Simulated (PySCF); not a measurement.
# One shape, several levels: triplet GeH2O

We compute a comparison of 6 runs (UB3LYP/6-31G*, U-r2SCAN/cc-pVTZ, U-wB97M-V/cc-pVTZ, UM06-2X/cc-pVTZ, USVWN5/cc-pVTZ, USCS-MP2/cc-pVTZ) of triplet GeH2O. Input form: a Python script.

The results are computed with PySCF 2.14.0.

2 further runs of the same task are left out: 2 set aside as unsound or not needed. Runs told in other sessions of the task aren't counted.

### Step 1. The system as given

GeH2O has 4 atoms, charge 0, and is taken as a triplet. As SMILES of the parent species, `[O]=[GeH2]`. Geometry: a GFN2-xTB relaxation, a rough one for these elements and not checked as a minimum. That shape belongs to the parent species and isn't relaxed for this state.

Bond lengths: O1–Ge2 1.574 Å, Ge2–H3 1.525 Å, Ge2–H4 1.525 Å. Angles: O1–Ge2–H3 124.2°, O1–Ge2–H4 124.2°, H3–Ge2–H4 111.5°.

### Step 2. The energy at UB3LYP/6-31G(d) (spherical functions) (run 1)

File run.py:

```python
from pyscf import gto, dft

mol = gto.Mole()
mol.atom = [
    ('O', (-0.057340, -0.939430, 1.305970)),
    ('Ge', (-0.001210, -0.020580, 0.028630)),
    ('H', (-1.112200, 0.070350, -1.011580)),
    ('H', (1.170750, 0.889670, -0.323020)),
]
mol.charge = 0
mol.max_memory = 1860
mol.basis = '6-31g*'
mol.spin = 2
mol.verbose = 3
mol.build()

mf = dft.UKS(mol)
mf.xc = 'b3lyp'
mf.grids.level = 5
mf.conv_tol = 1e-10
mf.kernel()
if not mf.converged:
    mf = mf.newton().run(mf.mo_coeff, mf.mo_occ)

e_final = mf.e_tot
print(f'total energy: {e_final:.8f} hartree')
```

On the command line:

```bash
OMP_NUM_THREADS=1 python run.py
```

Standard output:

```text
WARN: HOMO -0.109416685824769 >= LUMO -0.337774257533405

WARN: HOMO -0.145962468410406 >= LUMO -0.256839009838917

WARN: HOMO -0.147536522443164 >= LUMO -0.203858030592971

WARN: HOMO -0.152875311344573 >= LUMO -0.213542964236796

WARN: HOMO -0.151421349802971 >= LUMO -0.213030032913482

WARN: HOMO -0.152858855386372 >= LUMO -0.214419106684664

WARN: HOMO -0.153253756253702 >= LUMO -0.214089860839442

WARN: HOMO -0.153016693848696 >= LUMO -0.213784905801953

WARN: HOMO -0.153132036738227 >= LUMO -0.213894706704929

WARN: HOMO -0.153125989121616 >= LUMO -0.21389924872529

WARN: HOMO -0.153127362633259 >= LUMO -0.213901374930705

WARN: HOMO -0.153127056753759 >= LUMO -0.213900807798598

converged SCF energy = -2153.00296854315  <S^2> = 2.0050324  2S+1 = 3.0033531
total energy: -2153.00296854 hartree
```

Run time: 9.9 s. Hardware: 1 thread of Arm Neoverse V2, shared host; peak memory 0.3 GiB.

### Step 3. The energy at U-r2SCAN/cc-pVTZ (run 2)

File calc.py:

```python
from pyscf import gto, dft

mol = gto.Mole()
mol.atom = [
    ('O', (-0.057340, -0.939430, 1.305970)),
    ('Ge', (-0.001210, -0.020580, 0.028630)),
    ('H', (-1.112200, 0.070350, -1.011580)),
    ('H', (1.170750, 0.889670, -0.323020)),
]
mol.verbose = 3
mol.max_memory = 1860
mol.basis = 'cc-pvtz'
mol.spin = 2
mol.build()

myscf = dft.UKS(mol)
myscf.xc = 'r2scan'
myscf.grids.level = 5
myscf.conv_tol = 1e-10
myscf.kernel()
if not myscf.converged:
    myscf = myscf.newton().run(myscf.mo_coeff, myscf.mo_occ)

e_tot = myscf.e_tot
print('E(%s) = %.9f' % ('R2SCAN', e_tot))
```

On the command line:

```bash
OMP_NUM_THREADS=1 python calc.py
```

Standard output:

```text
WARN: HOMO -0.119902101713237 >= LUMO -0.333541671478798

WARN: HOMO -0.138706576556627 >= LUMO -0.270959483612923

WARN: HOMO -0.133628416967355 >= LUMO -0.218444432966464

WARN: HOMO -0.143085728427609 >= LUMO -0.234354150103725

WARN: HOMO -0.139964039215725 >= LUMO -0.234481179294161

WARN: HOMO -0.143433498949259 >= LUMO -0.239700073597513

WARN: HOMO -0.143511666745377 >= LUMO -0.238827814618372

WARN: HOMO -0.143215304265006 >= LUMO -0.238391728983162

WARN: HOMO -0.143321152849161 >= LUMO -0.238412513892834

WARN: HOMO -0.143309131636167 >= LUMO -0.23841248718122

WARN: HOMO -0.143313786544631 >= LUMO -0.238425445030733

WARN: HOMO -0.143313861788393 >= LUMO -0.238425318472418

WARN: HOMO -0.143313877072373 >= LUMO -0.238425725220035

converged SCF energy = -2153.28519595675  <S^2> = 2.0092799  2S+1 = 3.0061802
E(R2SCAN) = -2153.285195957
```

It took 53 s on 1 thread of Arm Neoverse V2, shared host; peak memory 0.56 GiB.

Run 3 isn't shown in full; the table further down has it.

### Step 4. The energy at UM06-2X/cc-pVTZ (run 4)

File job.py:

```python
from pyscf import gto, dft

mol = gto.M(
    atom='''
O     -0.057340    -0.939430     1.305970
Ge    -0.001210    -0.020580     0.028630
H     -1.112200     0.070350    -1.011580
H      1.170750     0.889670    -0.323020
''',
    verbose=4,
    max_memory=1860,
    spin=2,
    basis='cc-pvtz',
    charge=0,
)

mf = dft.UKS(mol)
mf.xc = 'm06-2x'
mf.grids.level = 5
mf.conv_tol = 1e-10
mf.kernel()
if not mf.converged:
    mf = mf.newton().run(mf.mo_coeff, mf.mo_occ)

etot = mf.e_tot
print('E(%s) = %.9f' % ('M06-2X', etot))
```

On the command line:

```bash
OMP_NUM_THREADS=1 python job.py
```

Standard output:

```text
PySCF version 2.14.0

[... 54 lines left out ...]
WARN: HOMO -0.0877404989688788 >= LUMO -0.343778066300784
[... 5 lines left out ...]
WARN: HOMO -0.0834381236644255 >= LUMO -0.0977862658219948
[... 5 lines left out ...]
WARN: HOMO -0.206512480366895 >= LUMO -0.248670594973332
[... 62 lines left out ...]
converged SCF energy = -2153.29246171055  <S^2> = 2.0083803  2S+1 = 3.0055817
E(M06-2X) = -2153.292461711
```

It took 67 s on 1 thread of Arm Neoverse V2, shared host; peak memory 0.57 GiB.

Run 5 isn't shown in full; the table further down has it.

### Step 5. The energy at USCS-MP2/cc-pVTZ (run 6)

File run.py:

```python
from pyscf import gto, scf, mp

mol = gto.M(
    atom=[
    ('O', (-0.057340, -0.939430, 1.305970)),
    ('Ge', (-0.001210, -0.020580, 0.028630)),
    ('H', (-1.112200, 0.070350, -1.011580)),
    ('H', (1.170750, 0.889670, -0.323020)),
],
    spin=2,
    basis='cc-pvtz',
    max_memory=1860,
    verbose=4,
)

hf = scf.UHF(mol)
hf.conv_tol = 1e-10
hf.kernel()
if not hf.converged:
    hf = hf.newton().run(hf.mo_coeff, hf.mo_occ)

pt = mp.MP2(hf, frozen=10).run()
e_tot = hf.e_tot + 1.2 * pt.e_corr_os + pt.e_corr_ss / 3
print('E = %.10f Eh' % e_tot)
```

On the command line:

```bash
OMP_NUM_THREADS=1 python run.py
```

Standard output:

```text
PySCF version 2.14.0

[... 39 lines left out ...]
WARN: HOMO -0.0332882607307123 >= LUMO -0.349056724864688
[... 66 lines left out ...]
converged SCF energy = -2151.32621905061  <S^2> = 2.0211811  2S+1 = 3.0140877
[... 1 line left out ...]
******** <class 'pyscf.mp.ump2.UMP2'> ********
nocc = (np.int64(12), np.int64(10)), nmo = (91, 91)
frozen orbitals 10
E(UMP2) = -2151.69681628414  E_corr = -0.370597233532574
E(SCS-UMP2) = -2151.68722044662  E_corr = -0.361001396010682
E_corr(same-spin) = -0.0965945587250847
E_corr(oppo-spin) = -0.274002674807489
E = -2151.6872204466 Eh
```

It took 5.1 s on 1 thread of Arm Neoverse V2, shared host; peak memory 0.26 GiB.

### Step 6. Overview of the runs

```csv
run,level,nlc grid,integration grid,energy (Eh),dipole moment (D) of the reference,HOMO energy (eV),⟨S²⟩,wall time
1,UB3LYP/6-31G* (spherical functions),–,5,-2153.002969,1.47,-4.17,2.005,9.9 s
2,U-r2SCAN/cc-pVTZ,–,5,-2153.285196,1.23,-3.90,2.009,53 s
3,U-wB97M-V/cc-pVTZ,1,5,-2153.177497,1.04,-6.44,2.007,91 s
4,UM06-2X/cc-pVTZ,–,5,-2153.292462,0.97,-5.44,2.008,67 s
5,USVWN5/cc-pVTZ,–,5,-2149.628117,1.86,-3.64,2.003,15 s
6,USCS-MP2/cc-pVTZ,–,–,-2151.687220,0.64,-6.87,2.021,5.1 s
```

### Step 7. Outcome

```
                                                         quantity           value
                                              run 6: total energy  -2151.68722 Eh
                      run 6: dipole moment (Hartree–Fock density)          0.64 D
run 6: HOMO energy (Hartree–Fock orbitals) (highest over α and β)        -6.87 eV
 run 6: LUMO energy (Hartree–Fock orbitals) (lowest over α and β)         0.56 eV
              run 6: correlation energy (10 core orbitals frozen)      -361.0 mEh
                         run 6: ⟨S²⟩ of the reference determinant           2.021
```

**Reading.** Over runs 1, 2, 3, 4, 5 the dipole moment (its size) runs from 0.97 D (UM06-2X/cc-pVTZ) to 1.86 D (USVWN5/cc-pVTZ). Totals of different functionals can't be ranked against each other. All runs together took 4 min, the longest 91 s.
